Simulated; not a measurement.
# B3WC2: one candidate of a structure search, part 3 of 3

The task: take a trial cell of B3WC2 to zero force and stress.

DFT PBE, scalar-relativistic, plane waves, PAW. Earlier steps stand in the parts before.

### Step 4. Final relaxation

The end of the coarse run is made exact in the group found at a tolerance of 0.06 Å and reduced to its primitive cell.

The input, input.yaml:

```yaml
crystal:
  lattice:
    - [4.3552002351, 0.0, 0.0]
    - [-2.1776001176, 3.7717140422, 0.0]
    - [0.0, 0.0, 2.6698324236]
  atoms:
    - { symbol: B, position: [0.5, 0.0, 0.5] }
    - { symbol: B, position: [0.5, 0.5, 0.5] }
    - { symbol: B, position: [0.0, 0.5, 0.5] }
    - { symbol: W, position: [0.0, 0.0, 0.0] }
    - { symbol: C, position: [0.3333333333, 0.6666666667, 0.0] }
    - { symbol: C, position: [0.6666666667, 0.3333333333, 0.0] }
basis:
  ecutwfc: 420
kpoints:
  mp_grid: { grid: [12, 12, 14] }
hamiltonian:
  xc: pbe
scf:
  occupations: { method: gaussian, width: 0.1 }
output:
  forces: true
  stress: true
  eigenvalues: true
relax:
  adjacent_minimum: "off"
  f_tol: 0.01
  max_steps: 80
  cell: { stress_tol: 0.05 }
```

Run with:

```sh
dft run input.yaml --threads 1 --pin off --max-ram 2048MiB --backend cpu --events-out ev --progress --plain --runs-dir out
```

Log:

```text
Warning: RAYON_NUM_THREADS=1 ignored (pool sized by the plan → 1); use --threads N
Engine: dft, aarch64-unknown-linux-gnu
Pseudopotentials: kind: paw
Pseudopotential: B, paw, valence charge 3, recommended cutoff 420 eV (normal), B.paw
Pseudopotential: W, paw, valence charge 14, recommended cutoff 420 eV (normal), W.paw
Pseudopotential: C, paw, valence charge 4, recommended cutoff 420 eV (normal), C.paw
Functional definition: PBE
  parameter kappa = 0.804
  parameter beta = 0.06672455060314922
  exchange = pbe_x(kappa = kappa, mu = beta*pi^2/3)
  correlation = pbe_c(beta = beta)
Crystal: 6 atoms, lattice volume = 43.856 Å³
Basis set: ecut = 420 eV, 903 PW (Γ), exchange–correlation on 60×60×36 points (8 copies of the dense FFT grid, shifted against one another)
Bands: 22, of which v1, the nominal top of the filled ones, is band 16 counted from 1 (15 counted from 0)
Symmetry: 24 space group operations
Space group: P6/mmm (ITA 191), of the structure as read, at distance tolerance 3.5e-5 Å
k-points: 152 of 2016
Non-local potential: B, projectors of the file, l = 0: 2, l = 1: 2, l = 2: 1
Non-local potential: W, projectors of the file, l = 0: 3, l = 1: 2, l = 2: 2, l = 3: 1
Non-local potential: C, projectors of the file, l = 0: 2, l = 1: 2, l = 2: 1
PAW form: soft (Blöchl's): semilocal exchange-correlation on the pseudo side does not see the compensation charge
PAW one-centre angular grid: B, 110 points (default); XC on 64 Gauss nodes
PAW one-centre angular grid: W, 590 points (default); XC on 64 Gauss nodes
PAW one-centre angular grid: C, 110 points (default); XC on 64 Gauss nodes
Initial density: superposition of atomic densities (neutral atoms: chi_scale 0, normalization atom), corrected by the library's trained network
Initial wavefunctions: pseudopotential atomic-orbital guess
Functional: x = pbe(κ = 0.804, μ = 0.2195149727645171), c = pbe(β = 0.06672455060314922)
SCF iter   1: F=—  HF=-11344.913860 eV  |F-HF|=—  |Δ(HF+E_count)|=         —  Δρ=9.16e-3  dr2=3.18e-2  ethr=1.77e-3  ⟨swp⟩=5.5  Hψ=16040  notcnv=0
preconditioner: auto → none  [metal: Δε(μ)=0.004 eV  Ē_g=10.356 eV  σ=0.100 eV  W_gap=0.02  n_scr=8 (ndim 8)  ℏωp=26.9 eV  f_vac=0.000  D(μ)=1.89/eV (n_scr^D=8)  sad-step TF]
SCF iter   2: F=—  HF=-11344.907962 eV  |F-HF|=—  |Δ(HF+E_count)|=   5.90e-3  Δρ=4.88e-3  dr2=8.90e-3  ethr=1.03e-4  ⟨swp⟩=1.0  Hψ=4560  notcnv=0  defer=1
SCF iter   3: F=—  HF=-11344.905708 eV  |F-HF|=—  |Δ(HF+E_count)|=   2.25e-3  Δρ=2.72e-4  dr2=2.89e-5  ethr=2.87e-5  ⟨swp⟩=2.0  Hψ=4756  notcnv=0  defer=1
SCF iter   4: F=—  HF=-11344.905728 eV  |F-HF|=—  |Δ(HF+E_count)|=   2.02e-5  Δρ=6.12e-5  dr2=1.56e-6  ethr=9.34e-8  ⟨swp⟩=2.0  Hψ=4838  notcnv=0  defer=1
iter 5 did not close the SCF: its close was put off for the readings that it lacked (scf_convergence_deferred on its scf_iter line)
SCF iter   5: F=-11344.905727 eV  HF=-11344.905727 eV  |F-HF|=3.62e-8  |Δ(HF+E_count)|=   3.59e-7  Δρ=1.13e-5  dr2=5.16e-8  ethr=5.04e-9  ⟨swp⟩=2.0  Hψ=4715  notcnv=0  defer=1
SCF iter   6: F=-11344.905727 eV  HF=-11344.905727 eV  |F-HF|=1.01e-9  |Δ(HF+E_count)|=   1.06e-8  Δρ=1.38e-6  dr2=1.18e-9  ethr=1.66e-10  ⟨swp⟩=5.9  Hψ=13322  notcnv=0
SCF 1 converged in 6 iterations: F = -11344.905727 eV  dr2 = 1.18e-9
relax step   1: F+E_penalty+E_count = -11344.90572744 eV  Δ(F+E_penalty+E_count) = +0.000e0 eV  max|allowed force component| = 1.449e-16 eV/Å  Δτ_max = 0.0000 Å  P = -0.089 GPa  Ω = 43.856 Å³  (6 SCF iters, dr2 threshold 1.00e-7 eV, accepted)
Crystal: 6 atoms, lattice volume = 43.929 Å³
Initial density: handed on by an earlier stage of this run
Initial wavefunctions: those handed on with the density
iter 1 solved again at ethr=2.52e-6 eV; its pass at ethr=3.10e-3 eV (dr2=7.83e-4 eV) is discarded
SCF iter   1: F=—  HF=-11344.910058 eV  |F-HF|=—  |Δ(HF+E_count)|=         —  Δρ=1.36e-3  dr2=7.98e-4  ethr=2.52e-6  ⟨swp⟩=2.1  Hψ=18225  notcnv=0
preconditioner: auto → none  [metal: Δε(μ)=0.012 eV  Ē_g=10.311 eV  σ=0.100 eV  W_gap=0.07  n_scr=8 (ndim 8)  ℏωp=26.9 eV  f_vac=0.000  D(μ)=2.09/eV (n_scr^D=26)]
SCF iter   2: F=—  HF=-11344.909898 eV  |F-HF|=—  |Δ(HF+E_count)|=   1.60e-4  Δρ=5.46e-4  dr2=1.06e-4  ethr=2.52e-6  ⟨swp⟩=1.4  Hψ=3892  notcnv=0
SCF iter   3: F=—  HF=-11344.909892 eV  |F-HF|=—  |Δ(HF+E_count)|=   5.75e-6  Δρ=1.05e-4  dr2=2.75e-6  ethr=3.41e-7  ⟨swp⟩=1.2  Hψ=3462  notcnv=0
iter 4 did not close the SCF: its close was put off for the readings that it lacked (scf_convergence_deferred on its scf_iter line)
SCF iter   4: F=-11344.909892 eV  HF=-11344.909892 eV  |F-HF|=1.54e-8  |Δ(HF+E_count)|=   5.52e-7  Δρ=1.97e-5  dr2=6.78e-8  ethr=8.87e-9  ⟨swp⟩=2.0  Hψ=4957  notcnv=0
iter 5 did not close the SCF: its close was put off for the readings that it lacked (scf_convergence_deferred on its scf_iter line)
SCF iter   5: F=-11344.909892 eV  HF=-11344.909892 eV  |F-HF|=4.93e-10  |Δ(HF+E_count)|=   3.87e-9  Δρ=3.82e-6  dr2=2.70e-9  ethr=2.19e-10  ⟨swp⟩=2.4  Hψ=5216  notcnv=0
SCF iter   6: F=-11344.909892 eV  HF=-11344.909892 eV  |F-HF|=1.82e-12  |Δ(HF+E_count)|=  4.04e-10  Δρ=5.28e-7  dr2=3.72e-11  ethr=8.71e-12  ⟨swp⟩=1.1  Hψ=9753  notcnv=0
SCF 2 converged in 6 iterations: F = -11344.909892 eV  dr2 = 3.72e-11
relax step   2: F+E_penalty+E_count = -11344.90989163 eV  Δ(F+E_penalty+E_count) = -4.164e-3 eV  max|allowed force component| = 7.247e-17 eV/Å  Δτ_max = 0.0000 Å  P = +0.081 GPa  Ω = 43.929 Å³  energy of the carried Pulay correction = -2.134e-4 eV  (6 SCF iters, dr2 threshold 6.00e-7 eV, accepted)
Crystal: 6 atoms, lattice volume = 43.943 Å³
iter 1 solved again at ethr=1.84e-9 eV; its pass at ethr=3.10e-3 eV (dr2=5.71e-7 eV) is discarded
SCF iter   1: F=—  HF=-11344.909855 eV  |F-HF|=—  |Δ(HF+E_count)|=         —  Δρ=5.49e-5  dr2=6.90e-7  ethr=1.84e-9  ⟨swp⟩=3.0  Hψ=18507  notcnv=0
preconditioner: auto → none  [metal: Δε(μ)=0.007 eV  Ē_g=10.304 eV  σ=0.100 eV  W_gap=0.04  n_scr=8 (ndim 8)  ℏωp=26.9 eV  f_vac=0.000  D(μ)=2.11/eV (n_scr^D=26)]
SCF iter   2: F=—  HF=-11344.909871 eV  |F-HF|=—  |Δ(HF+E_count)|=   1.57e-5  Δρ=2.52e-5  dr2=1.14e-7  ethr=1.84e-9  ⟨swp⟩=1.7  Hψ=4458  notcnv=0
iter 3 did not close the SCF: its close was put off for the readings that it lacked (scf_convergence_deferred on its scf_iter line)
SCF iter   3: F=-11344.909871 eV  HF=-11344.909871 eV  |F-HF|=7.31e-10  |Δ(HF+E_count)|=   1.53e-8  Δρ=3.11e-6  dr2=2.15e-9  ethr=3.66e-10  ⟨swp⟩=1.0  Hψ=3347  notcnv=0
iter 4 did not close the SCF: its close was put off for the readings that it lacked (scf_convergence_deferred on its scf_iter line)
SCF iter   4: F=-11344.909871 eV  HF=-11344.909871 eV  |F-HF|=2.55e-11  |Δ(HF+E_count)|=  1.16e-10  Δρ=4.96e-7  dr2=6.49e-11  ethr=6.94e-12  ⟨swp⟩=2.3  Hψ=5056  notcnv=0
iter 5 did not close the SCF: its close was put off for the readings that it lacked (scf_convergence_deferred on its scf_iter line)
SCF iter   5: F=-11344.909871 eV  HF=-11344.909871 eV  |F-HF|=0.00e0  |Δ(HF+E_count)|=  3.64e-12  Δρ=8.79e-8  dr2=2.20e-12  ethr=1.00e-12  ⟨swp⟩=1.0  Hψ=3344  notcnv=0
SCF iter   6: F=-11344.909871 eV  HF=-11344.909871 eV  |F-HF|=1.82e-12  |Δ(HF+E_count)|=  1.82e-12  Δρ=1.68e-8  dr2=5.17e-14  ethr=1.00e-12  ⟨swp⟩=1.0  Hψ=7296  notcnv=0
SCF 3 converged in 6 iterations: F = -11344.909871 eV  dr2 = 5.17e-14
relax step   3: F+E_penalty+E_count = -11344.90987088 eV  Δ(F+E_penalty+E_count) = +2.075e-5 eV  max|allowed force component| = 5.551e-17 eV/Å  Δτ_max = 0.0000 Å  P = +0.021 GPa  Ω = 43.943 Å³  energy of the carried Pulay correction = -2.478e-4 eV  (6 SCF iters, dr2 threshold 5.65e-8 eV, accepted)
Initial wavefunctions: pseudopotential atomic-orbital guess (no wavefunctions were taken with the density)
iter 1 solved again at ethr=1.47e-8 eV; its pass at ethr=3.10e-3 eV (dr2=4.56e-6 eV) is discarded
SCF iter   1: F=—  HF=-11344.910121 eV  |F-HF|=—  |Δ(HF+E_count)|=         —  Δρ=7.90e-5  dr2=9.75e-8  ethr=1.47e-8  ⟨swp⟩=3.6  Hψ=25439  notcnv=0
SCF iter   2: F=—  HF=-11344.910138 eV  |F-HF|=—  |Δ(HF+E_count)|=   1.71e-5  Δρ=3.97e-5  dr2=2.41e-8  ethr=3.14e-10  ⟨swp⟩=2.4  Hψ=4945  notcnv=0
SCF iter   3: F=—  HF=-11344.910139 eV  |F-HF|=—  |Δ(HF+E_count)|=   8.43e-7  Δρ=5.81e-7  dr2=7.91e-11  ethr=7.77e-11  ⟨swp⟩=2.4  Hψ=5055  notcnv=0
iter 4 did not close the SCF: its close was put off for the readings that it lacked (scf_convergence_deferred on its scf_iter line)
SCF iter   4: F=-11344.910139 eV  HF=-11344.910139 eV  |F-HF|=3.64e-12  |Δ(HF+E_count)|=  3.64e-11  Δρ=1.31e-7  dr2=4.12e-12  ethr=1.00e-12  ⟨swp⟩=1.2  Hψ=3538  notcnv=0
iter 5 did not close the SCF: its close was put off for the readings that it lacked (scf_convergence_deferred on its scf_iter line)
SCF iter   5: F=-11344.910139 eV  HF=-11344.910139 eV  |F-HF|=3.64e-12  |Δ(HF+E_count)|=  3.64e-12  Δρ=2.64e-8  dr2=1.73e-13  ethr=1.00e-12  ⟨swp⟩=1.0  Hψ=3344  notcnv=0
iter 6 did not close the SCF: its close was put off for the readings that it lacked (scf_convergence_deferred on its scf_iter line)
SCF iter   6: F=-11344.910139 eV  HF=-11344.910139 eV  |F-HF|=3.64e-12  |Δ(HF+E_count)|=  3.64e-12  Δρ=8.68e-9  dr2=2.62e-14  ethr=1.00e-12  ⟨swp⟩=1.0  Hψ=3344  notcnv=0
iter 7 did not close the SCF: its close was put off for the readings that it lacked (scf_convergence_deferred on its scf_iter line)
SCF iter   7: F=-11344.910139 eV  HF=-11344.910139 eV  |F-HF|=0.00e0  |Δ(HF+E_count)|=    0.00e0  Δρ=2.30e-9  dr2=6.25e-16  ethr=1.00e-12  ⟨swp⟩=1.0  Hψ=3344  notcnv=0
SCF iter   8: F=-11344.910139 eV  HF=-11344.910139 eV  |F-HF|=1.82e-12  |Δ(HF+E_count)|=    0.00e0  Δρ=9.06e-10  dr2=2.61e-16  ethr=1.00e-12  ⟨swp⟩=1.4  Hψ=7442  notcnv=0
SCF 4 converged in 8 iterations: F = -11344.910139 eV  dr2 = 2.61e-16
relax step   4: F+E_penalty+E_count = -11344.91013854 eV  Δ(F+E_penalty+E_count) = -2.677e-4 eV  max|allowed force component| = 5.551e-17 eV/Å  Δτ_max = 0.0000 Å  P = +0.036 GPa  Ω = 43.943 Å³  stress off target by 4.87e-2 GPa  SCF on the basis re-selected at this cell (its energy is not comparable with the rows above)  (8 SCF iters)
basis re-selected at this cell: Δ(F+E_penalty+E_count) = -2.677e-4 eV, ΔP = +0.015 GPa vs the last step (what re-selecting the basis moved, of the pressure what is left beyond the Pulay correction that the steps carried, after the strain that the cell walked since its last selection, with what the two solves' SCF thresholds leave and, on support functions, any second-order correction that the steps lacked; it is no measure of the basis error at this ecutwfc). This SCF's stress stands 4.87e-2 GPa from its target on what of the cell is left free (relax.cell.stress_tol is 5.00e-2 GPa) and its largest allowed force component is 5.55e-17 eV/Å (relax.f_tol is 1.00e-2 eV/Å): within both
SCF converged after 8 iterations
Free energy (F): -11344.910139 eV
Harris-Foulkes:  -11344.910139 eV  (|F-HF|=1.82e-12)
Internal energy: -11344.899578 eV  (E = F + TS)
E sigma→0 (E₀):  -11344.904858 eV
Entropy (-TS):   -0.010560 eV (-1.760 meV/atom)
Fermi energy:    18.529744 eV
--- Per-component energies (eV) ---
  E_band       = 7.189632
  E_kinetic    = 775.652846
  E_local      = -832.824857  (includes V_loc(G=0)·N_el)
  E_nonlocal   = 89.061923
  E_hartree    = 297.577805
  E_xc         = -460.998485
  E_vxc        = -474.865549  (∫ρ·V_xc dr)
  E_paw        = -8995.329719  (= ΣΔE_a)
  E_vpaw       = -144.990272  (= ΣTr[D̂ρ^β])
  E_aug_tail   = -0.000070  (compensation charges beyond the density's cutoff)
  E_ewald      = -2218.039022
  E_smearing   = -0.010560  (= −TS)
  E_closure    = 0.000000  (closes the sum)
  Σ components = -11344.910139   (vs F -11344.910139, Δ=0.00e0)
--- Forces (eV/Å), atoms counted from 1 ---
  atom   1  B      0.00000000    -0.00000000     0.00000000
  atom   2  B      0.00000000     0.00000000     0.00000000
  atom   3  B     -0.00000000     0.00000000     0.00000000
  atom   4  W      0.00000000     0.00000000     0.00000000
  atom   5  C      0.00000000     0.00000000     0.00000000
  atom   6  C      0.00000000     0.00000000    -0.00000000
  max |Σ_I F_I| component: 3.70e-17 eV/Å
--- Stress (GPa, compression-positive) ---
        0.048709      -0.000000      -0.000000
       -0.000000       0.048709       0.000000
       -0.000000       0.000000       0.010774
  P = ⅓ Tr σ = 0.0361 GPa (0.361 kbar)
--- Band table (eV; the first three rows and the last of 152) ---
  k-point 0: bands = ["-56.6967", "-21.1435", "-21.1435", "-20.2015", "-0.9884", "3.8985", "7.2741", "7.2741", "10.9347", "10.9347", "12.3684", "12.7456", "17.8211", "19.5263", "19.5263", "19.6488", "20.2744", "20.2744", "20.8941", "20.8941", "21.9552", "21.9552"]
  k-point 1: bands = ["-56.6924", "-21.1363", "-21.1363", "-20.2641", "-0.8990", "3.9844", "7.3396", "7.3396", "10.9602", "10.9602", "11.7909", "13.1432", "17.1457", "18.8909", "18.8909", "19.7141", "20.2924", "20.2924", "21.3718", "21.3718", "21.5399", "21.5399"]
  k-point 2: bands = ["-56.6804", "-21.1161", "-21.1161", "-20.4372", "-0.6336", "4.2415", "7.5320", "7.5320", "10.5927", "11.0243", "11.0243", "14.0295", "15.6935", "17.9556", "17.9556", "19.9001", "20.1150", "20.1150", "20.3458", "20.3458", "22.5260", "22.5260"]
  k-point 151: bands = ["-56.6095", "-21.3799", "-21.0074", "-21.0074", "4.6055", "4.6055", "5.3043", "5.3043", "8.7668", "11.5758", "12.9932", "12.9932", "14.1165", "14.1165", "18.4575", "18.9835", "18.9835", "19.7266", "20.6777", "20.8856", "20.8856", "22.7864"]
--- Relaxed structure (3 steps of the walk, 3 accepted, 1 SCFs on fresh bases) ---
  F+E_penalty+E_count = -11344.91013854 eV   max|allowed force component| = 5.551e-17 eV/Å   (the final SCF, on the basis selected at the relaxed cell)
  cell:  # Å, volume = 43.9426 Å³
    - [4.372699535804269, 2.898350692527786e-11, -6.194036478064948e-37]
    - [-2.186349767927235, 3.7868688811084277, 3.097018239068029e-37]
    - [-1.1391237047204246e-36, -7.594158031469496e-37, 2.6537248111725935]
  atoms:
    - { symbol: B, position: [0.49999999999999994, 1.0026961943744534e-37, 0.5] }
    - { symbol: B, position: [0.5, 0.5, 0.5] }
    - { symbol: B, position: [1.803888662115317e-37, 0.5000000000000001, 0.5] }
    - { symbol: W, position: [-3.9139563990796436e-35, -1.9281397355822465e-36, -1.051798370867242e-36] }
    - { symbol: C, position: [0.33333333333333326, 0.6666666666666667, 1.6926615642793763e-37] }
    - { symbol: C, position: [0.6666666666666667, 0.33333333333333337, -1.8589924694397536e-38] }
```

Run time: 38 s. Hardware: 1 thread of Arm Neoverse V1, shared host; peak memory 0.42 GiB.

Step by step:

| step | energy from step 1 (eV/cell) | largest force component (eV/Å) | pressure (GPa) | volume (Å³) |
| --- | --- | --- | --- | --- |
| 1 | 0.0000 | 0.0000 | -0.09 | 43.86 |
| 2 | -0.0042 | 0.0000 | 0.08 | 43.93 |
| 3 | -0.0041 | 0.0000 | 0.02 | 43.94 |
| 4 | -0.0044 | 0.0000 | 0.04 | 43.94 |

Step 1 is the start. Step 4 repeats the geometry before it on a plane-wave basis chosen anew for that cell, so its energy need not be comparable with the rows above.

|  | before | after | change |
| --- | --- | --- | --- |
| a (Å) | 4.355 | 4.373 | +0.4 % |
| b (Å) | 4.355 | 4.373 | +0.4 % |
| c (Å) | 2.670 | 2.654 | -0.6 % |
| volume (Å³/atom) | 7.31 | 7.32 | +0.2 % |
| shortest distance (Å) | 1.834 | 1.831 | -0.1 % |
| space group (0.01 Å) | P6/mmm | P6/mmm | same |

The run keeps the 24 symmetry operations of the start, so it could not have lowered the symmetry.

### Step 5. Outcome

What follows sums up all 3 parts. Changes of volume or cell count from the first structure of part 1.

| quantity | value |
| --- | --- |
| symmetry at the end (tolerance 0.05 Å) | space group P6/mmm (No. 191) |
| conventional cell | a = 4.373 Å, b = 4.373 Å, c = 2.654 Å, α = 90.00°, β = 90.00°, γ = 120.00° |
| volume | 7.32 Å³/atom |
| energy over the elements | +1.59 eV/atom |
| gap on the mesh | none (metal) |

In words: The space group P6/mmm (No. 191) is kept, and the volume per atom shrinks by 27.1 % from the first guess. With a positive formation energy it can't be a ground state. No finished test with a distortion of lower symmetry is shown, so the end may be a saddle point. The runs treat W without spin-orbit coupling.
